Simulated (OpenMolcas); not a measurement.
# [CuBr2F2]2− (SMILES [F][Cu-2]([F])([Br])[Br]): a chain of runs, part 2 of 2

OpenMolcas 26.06. Earlier steps stand in the parts before.

### Step 4. The excited states at CASPT2[IPEA 0](9,5)/ANO-RCC-VDZP (DKH2, RICD fitting, ipea shift 0 Eh, pt2 variant XDW, real shift 0.1 Eh, 5 states averaged) (run 9)

step9.inp

```
* Br2CuF2 CASPT2
&GATEWAY
Coord
5
angstrom
Cu      -0.026140      -0.016570      -0.008160
Br       1.939960      -0.932570       0.958710
Br       0.408130       2.243890      -0.588840
F       -1.537600      -0.222930       1.071990
F       -0.784330      -1.071810      -1.433700
Basis
ANO-RCC-VDZP
Group
NoSym
RICD
&SEWARD
&RASSCF
FileOrb
$CurrDir/step2.RasOrb
Spin
2
Nactel
9 0 0
Inactive
55
Ras2
5
CIRoot
5 5 1
OrbListing
Nothing
&CASPT2
XMultistate
all
DWMS
1
DWType
2
IPEA
0
Shift
0.1
Properties
```

On the command line:

```console
export MOLCAS_MEM=1860
pymolcas step9.inp > step9.log
```

Standard output:

```text
--- Start Module: gateway ---

                                              &GATEWAY

                       available to each process: 1.9 GB of memory, 1 thread

++    Symmetry information:
      ---------------------

                    Character Table for C1

                             E
                    a        1  x, y, xy, Rz, z, xz, Ry, yz, Rx, I
--

++    Basis set information:
      ----------------------

      Basis set label: CU.ANO-RCC...5S4P2D1F.

      Electronic valence basis set:
      ------------------
      Associated Effective Charge  29.000000 au
      Associated Actual Charge     29.000000 au
      Nuclear Model: Point charge

      Shell  nPrim  nBasis  Cartesian Spherical Contaminant
         s      21       5        X
         p      15       4        X
         d      10       2                 X
         f       6       1                 X

      Basis set label: BR.ANO-RCC...5S4P2D.

      Electronic valence basis set:
      ------------------
      Associated Effective Charge  35.000000 au
      Associated Actual Charge     35.000000 au
      Nuclear Model: Point charge

      Shell  nPrim  nBasis  Cartesian Spherical Contaminant
         s      20       5        X
         p      17       4        X
         d      11       2                 X

      Basis set label: F.ANO-RCC...3S2P1D.

      Electronic valence basis set:
      ------------------
      Associated Effective Charge   9.000000 au
      Associated Actual Charge      9.000000 au
      Nuclear Model: Point charge

      Shell  nPrim  nBasis  Cartesian Spherical Contaminant
         s      14       3        X
         p       9       2        X
         d       4       1                 X
--

++    Molecular structure info:
      -------------------------

                    ************************************************
                    **** Cartesian Coordinates / bohr, angstrom ****
                    ************************************************

     Center  Label                x              y              z                     x              y              z
        1      CU1             -0.049397      -0.031313      -0.015420             -0.026140      -0.016570      -0.008160
        2      BR2              3.665993      -1.762302       1.811699              1.939960      -0.932570       0.958710
        3      BR3              0.771254       4.240338      -1.112746              0.408130       2.243890      -0.588840
        4      F4              -2.905643      -0.421277       2.025768             -1.537600      -0.222930       1.071990
        5      F5              -1.482169      -2.025427      -2.709300             -0.784330      -1.071810      -1.433700

                    ***************************************
                    *    InterNuclear Distances / bohr    *
                    ***************************************

               1 CU1           2 BR2           3 BR3           4 F4            5 F5
    1 CU1      0.000000
    2 BR2      4.487629        0.000000
    3 BR3      4.486044        7.277608        0.000000
    4 F4       3.532231        6.710482        6.715690        0.000000
    5 F5       3.645040        6.856548        6.847387        5.198119        0.000000

                    *******************************************
                    *    InterNuclear Distances / angstrom    *
                    *******************************************

               1 CU1           2 BR2           3 BR3           4 F4            5 F5
    1 CU1      0.000000
    2 BR2      2.374751        0.000000
    3 BR3      2.373912        3.851144        0.000000
    4 F4       1.869176        3.551034        3.553790        0.000000
    5 F5       1.928872        3.628329        3.623481        2.750726        0.000000
--

            Nuclear Potential Energy            967.62782061 au

--- Stop Module: gateway /rc=_RC_ALL_IS_WELL_ ---
--- Module gateway spent 6 seconds ---

--- Start Module: seward ---

                                              &SEWARD

                       available to each process: 1.9 GB of memory, 1 thread

               SEWARD will generate:
                  Multipole Moment integrals up to order  2
                  Kinetic Energy integrals
                  Nuclear Attraction integrals (point charge)
                  One-Electron Hamiltonian integrals
                  Velocity integrals
                  Relativistic Douglas-Kroll-Hess integrals:
                    - Parametrization         : EXP
                    - DKH order of Hamiltonian: 2
                    - DKH order of Properties : 0
                         - multipole moment operators
                         - electric potential operators
                         - contact operators
                  Orbital angular momentum around (  1.0191   0.5685   0.1592 )
                  Velocity quadrupole around (  1.0191   0.5685   0.1592 )
                  Atomic mean-field integrals
                  RI decomposed two-electron repulsion integrals stored Cholesky style
                   - acCD auxiliary basis
                   - CD Threshold:   1.00E-04

                   Integrals are discarded if absolute value <: 1.00E-14
                   Integral cutoff threshold is set to       <: 1.00E-16

            Nuclear Potential Energy            967.62782061 au

      Basis set specifications :
      Symmetry species         a
      Basis functions          116

--- Stop Module: seward /rc=_RC_ALL_IS_WELL_ ---
--- Module seward spent 8 seconds ---

--- Start Module: rasscf ---

                                              &RASSCF

[... 57 lines left out ...]
      weights                                0.200 0.200 0.200 0.200 0.200
[... 37 lines left out ...]
      Convergence after  4 iterations
[... 10 lines left out ...]
      printout of CI-coefficients larger than  0.05 for root  1
[... 1 line left out ...]
      conf/sym  11111     Coeff  Weight
[... 6 lines left out ...]
      energy=   -7061.064394
[... 7 lines left out ...]
      printout of CI-coefficients larger than  0.05 for root  3
[... 1 line left out ...]
      conf/sym  11111     Coeff  Weight
[... 5 lines left out ...]
      energy=   -7061.057225
[... 7 lines left out ...]
      printout of CI-coefficients larger than  0.05 for root  5
[... 1 line left out ...]
      conf/sym  11111     Coeff  Weight
[... 9 lines left out ...]
      Natural orbitals and occupation numbers for root  2
[... 5 lines left out ...]
      Natural orbitals and occupation numbers for root  4
[... 6 lines left out ...]
      *                                                    Final results                                                     *
[... 6 lines left out ...]
      RASSCF energy for state  5                  -7061.05384437
[... 12 lines left out ...]
::    RASSCF root number  1 Total energy:  -7061.07559326
[... 1 line left out ...]
::    RASSCF root number  3 Total energy:  -7061.06292524
[... 1 line left out ...]
::    RASSCF root number  5 Total energy:  -7061.05384437
[... 29 lines left out ...]
      Dipole Moment (debye):
[... 137 lines left out ...]
      Dipole Moment (debye):
[... 137 lines left out ...]
      Dipole Moment (debye):
[... 138 lines left out ...]
      Dipole Moment (debye):
[... 138 lines left out ...]
      Dipole Moment (debye):
[... 110 lines left out ...]
      Natural orbitals for root   2 are written to the RASORB.2 file
[... 1 line left out ...]
      Natural orbitals for root   4 are written to the RASORB.4 file
[... 1 line left out ...]
      Spin density orbitals for root   1 are written to the SPDORB.1 file
[... 1 line left out ...]
      Spin density orbitals for root   3 are written to the SPDORB.3 file
[... 1 line left out ...]
      Spin density orbitals for root   5 are written to the SPDORB.5 file
[... 56 lines left out ...]
      Imaginary shift                            0.00
[... 28 lines left out ...]
++ CASPT2 computation for group   1

********************************************************************************
 Multi-State initialization phase begins for group   1
--------------------------------------------------------------------------------
********************************************************************************
 Compute H0 matrices for state    1
--------------------------------------------------------------------------------
--------------------------------------------------------------------------------
 H0 matrices have been computed.

********************************************************************************
  CASPT2 EQUATION SOLUTION
--------------------------------------------------------------------------------

  Total nr of CASPT2 parameters:
   Before reduction:     1072055
   After  reduction:      983036

 Variance of |WF0>:       5.1735137895

 The contributions to the second order correlation energy in atomic units.
-----------------------------------------------------------------------------------------------------------------------------
  IT.      VJTU        VJTI        ATVX        AIVX        VJAI        BVAT        BJAT        BJAI        TOTAL       RNORM
-----------------------------------------------------------------------------------------------------------------------------
   1     0.000000    0.000000   -0.001463   -0.006264   -0.006433   -0.295684   -0.047663   -0.650657   -1.008163    0.003407
   2     0.000000    0.000000   -0.001469   -0.006326   -0.006453   -0.295865   -0.047709   -0.651041   -1.008862    0.000333
   3     0.000000    0.000000   -0.001469   -0.006328   -0.006453   -0.295877   -0.047706   -0.651051   -1.008884    0.000062
   4     0.000000    0.000000   -0.001469   -0.006329   -0.006453   -0.295873   -0.047705   -0.651042   -1.008871    0.000005
-----------------------------------------------------------------------------------------------------------------------------

  FINAL CASPT2 RESULT:

      Reference energy:       -7061.0755932566
      E2 (Non-variational):      -1.0088709794
      Shift correction:          -0.0275152290
      E2 (Variational):          -1.0363862083
      Total energy:           -7062.1119794649
      Residual norm:              0.0000009456
      Reference weight:           0.78422

      Contributions to the CASPT2 correlation energy
      Active & Virtual Only:         -0.2973419865
      One Inactive Excited:          -0.0540337648
      Two Inactive Excited:          -0.6574952281

++ Denominators, etc.
--------------------------------------------------------------------------------------------------------------
 Report on small energy denominators, large coefficients, and large energy contributions.
CASE  SYMM ACTIVE-MIX  NON-ACTIVE INDICES          DENOMINATOR     RHS VALUE       COEFFICIENT     CONTRIBUTION
VJTU     1  Mu1.0004  In1.042                      -0.01358179     -0.00000000      0.00000004     -0.00000000
VJTU     1  Mu1.0004  In1.043                      -0.02066794     -0.00000000      0.00000000     -0.00000000
VJTU     1  Mu1.0005  In1.045                       0.29608235     -0.00000025     -0.00902908      0.00000000
[... 84 lines of this table left out ...]
BJAIM    1  Se1.077 In1.054 Se1.077 In1.055         2.14027327     -0.05718503      0.02557116     -0.00146229
--

********************************************************************************
  CASPT2 PROPERTY SECTION
--------------------------------------------------------------------------------
 * TypeIndex information is IGNORED *

      Mulliken population Analysis:
      -----------------------------

++    Molecular charges:
      ------------------

      Mulliken charges per centre and basis function type
      ---------------------------------------------------

                CU1     BR2     BR3     F4      F5
      1s       2.0000  2.0000  2.0000  2.0000  2.0000
      2s       2.0000  2.0000  2.0000  1.9606  1.9636
      2px      2.0000  2.0000  2.0000  1.8878  1.9382
[... 33 lines of this table left out ...]
      N-E      1.1778 -0.7624 -0.7622 -0.8187 -0.8345

      Total electronic charge=  119.000000

      Total            charge=   -2.000000
--

      Expectation values of various properties:
      -----------------------------------------

++    Molecular properties:
      ---------------------

      Charge (e):
                      =   -2.0000
      Dipole Moment (debye):
      Origin of the operator (angstrom)=    0.5393    0.3008    0.0843
                   X=  4.8875E+00               Y=  2.7694E+00               Z=  8.4775E-01           Total=  5.6812E+00
      Center of Charge (angstrom)
                     X=   -0.37395139               Y=   -0.21307624               Z=   -0.06718286
      Quadrupole Moment (debye*angstrom):
      Origin of the operator (angstrom)=    0.5393    0.3008    0.0843
                  XX= -9.4876E+01              XY= -2.5864E+00              XZ= -4.3461E+00              YY= -9.3809E+01
                  YZ=  2.7047E+00              ZZ= -8.4127E+01
      In traceless form (debye*angstrom)
                  XX= -5.9076E+00              XY= -3.8796E+00              XZ= -6.5191E+00              YY= -4.3082E+00
                  YZ=  4.0570E+00              ZZ=  1.0216E+01
--

--

++ CASPT2 computation for group   2

********************************************************************************
 Multi-State initialization phase begins for group   2
--------------------------------------------------------------------------------
********************************************************************************
 Compute H0 matrices for state    2
--------------------------------------------------------------------------------
--------------------------------------------------------------------------------
 H0 matrices have been computed.

********************************************************************************
  CASPT2 EQUATION SOLUTION
--------------------------------------------------------------------------------

  Total nr of CASPT2 parameters:
   Before reduction:     1072055
   After  reduction:      991045

 Variance of |WF0>:       5.1681088872

 The contributions to the second order correlation energy in atomic units.
-----------------------------------------------------------------------------------------------------------------------------
  IT.      VJTU        VJTI        ATVX        AIVX        VJAI        BVAT        BJAT        BJAI        TOTAL       RNORM
-----------------------------------------------------------------------------------------------------------------------------
   1     0.000000    0.000000   -0.001445   -0.005689   -0.004191   -0.295522   -0.048645   -0.651123   -1.006616    0.003670
  SIGMA A. ICASE2,ISYM2:         5         1
  Colossal value detected in SIGMA.
  This implies that the thresholds used for linear
  dependence removal must be increased.
  Present values, THRSHN, THRSHS:   1.0000000000000000E-010   1.0000000000000000E-008
  Use keyword THRESHOLD in input to increase these
  values and then run again.

--- Stop Module: caspt2 /rc=-6 ---
--- Module caspt2 spent 8 seconds ---

.########################.
.# Non-zero return code #.
.########################.

    Timing: Wall=30.55 User=27.96 System=2.51
```

Run time: 31 s. Hardware: 1 thread of Intel Xeon at 2.60GHz (Ice Lake), shared host; peak memory 0.27 GiB.

The program stopped with an error.

### Step 5. The series

```tsv
run	level	integral approximation	task	energy (Eh)	wall time
1	ROHF/ANO-RCC-MB (DKH2)	none	energy	-7060.864693	26 s
2	CASSCF(9,5)/ANO-RCC-VDZP (DKH2, RICD fitting, 5 states averaged)	RICD	excited	-7061.075593	56 s
3	CASSCF(9,5)/ANO-RCC-VDZP (DKH2, RICD fitting, multiplet size 2, 5 states averaged)	RICD	magnetism	-7061.075593	24 s
4	CASPT2(9,5)/ANO-RCC-VDZP (DKH2, RICD fitting, ipea shift 0.25 Eh, multiplet size 2, pt2 variant XMS, 5 states averaged)	RICD	magnetism	-7062.116871	37 s
5	PC-NEVPT2(9,5)/ANO-RCC-VDZP (DKH2, RICD fitting, pt2 variant QD-PC-NEVPT2, 5 states averaged)	RICD	excited	-7062.065433	36 s
6	MC-PDFT[tOPBE](9,5)/ANO-RCC-VDZP (DKH2, RICD fitting, 5 states averaged)	RICD	excited	-7068.849190	31 s
7	CASPT2(9,5)/ANO-RCC-VDZP (DKH2, RICD fitting, ipea shift 0.25 Eh, pt2 variant SS)	RICD	energy	-7062.111656	28 s
8	SC-NEVPT2(9,5)/ANO-RCC-VDZP (DKH2, RICD fitting, pt2 variant SC-NEVPT2)	RICD	energy	-7062.066139	27 s
9	CASPT2[IPEA 0](9,5)/ANO-RCC-VDZP (DKH2, RICD fitting, ipea shift 0 Eh, pt2 variant XDW, real shift 0.1 Eh, 5 states averaged)	RICD	excited	crashed	31 s
```

### Step 6. Outcome

The summary covers parts 1 to 2.

| quantity | value |
| --- | --- |
| run 8, SC-NEVPT2(9,5)/ANO-RCC-VDZP: total energy | -7062.06614 Eh |

In words: In run 1 the basis is minimal, so the values are rough. All runs together took 4.9 min, the longest 56 s. 1 of the 9 runs did not end normally.

A small anion of this charge may not be bound in the gas phase; the finite basis can hold electrons that would leave.
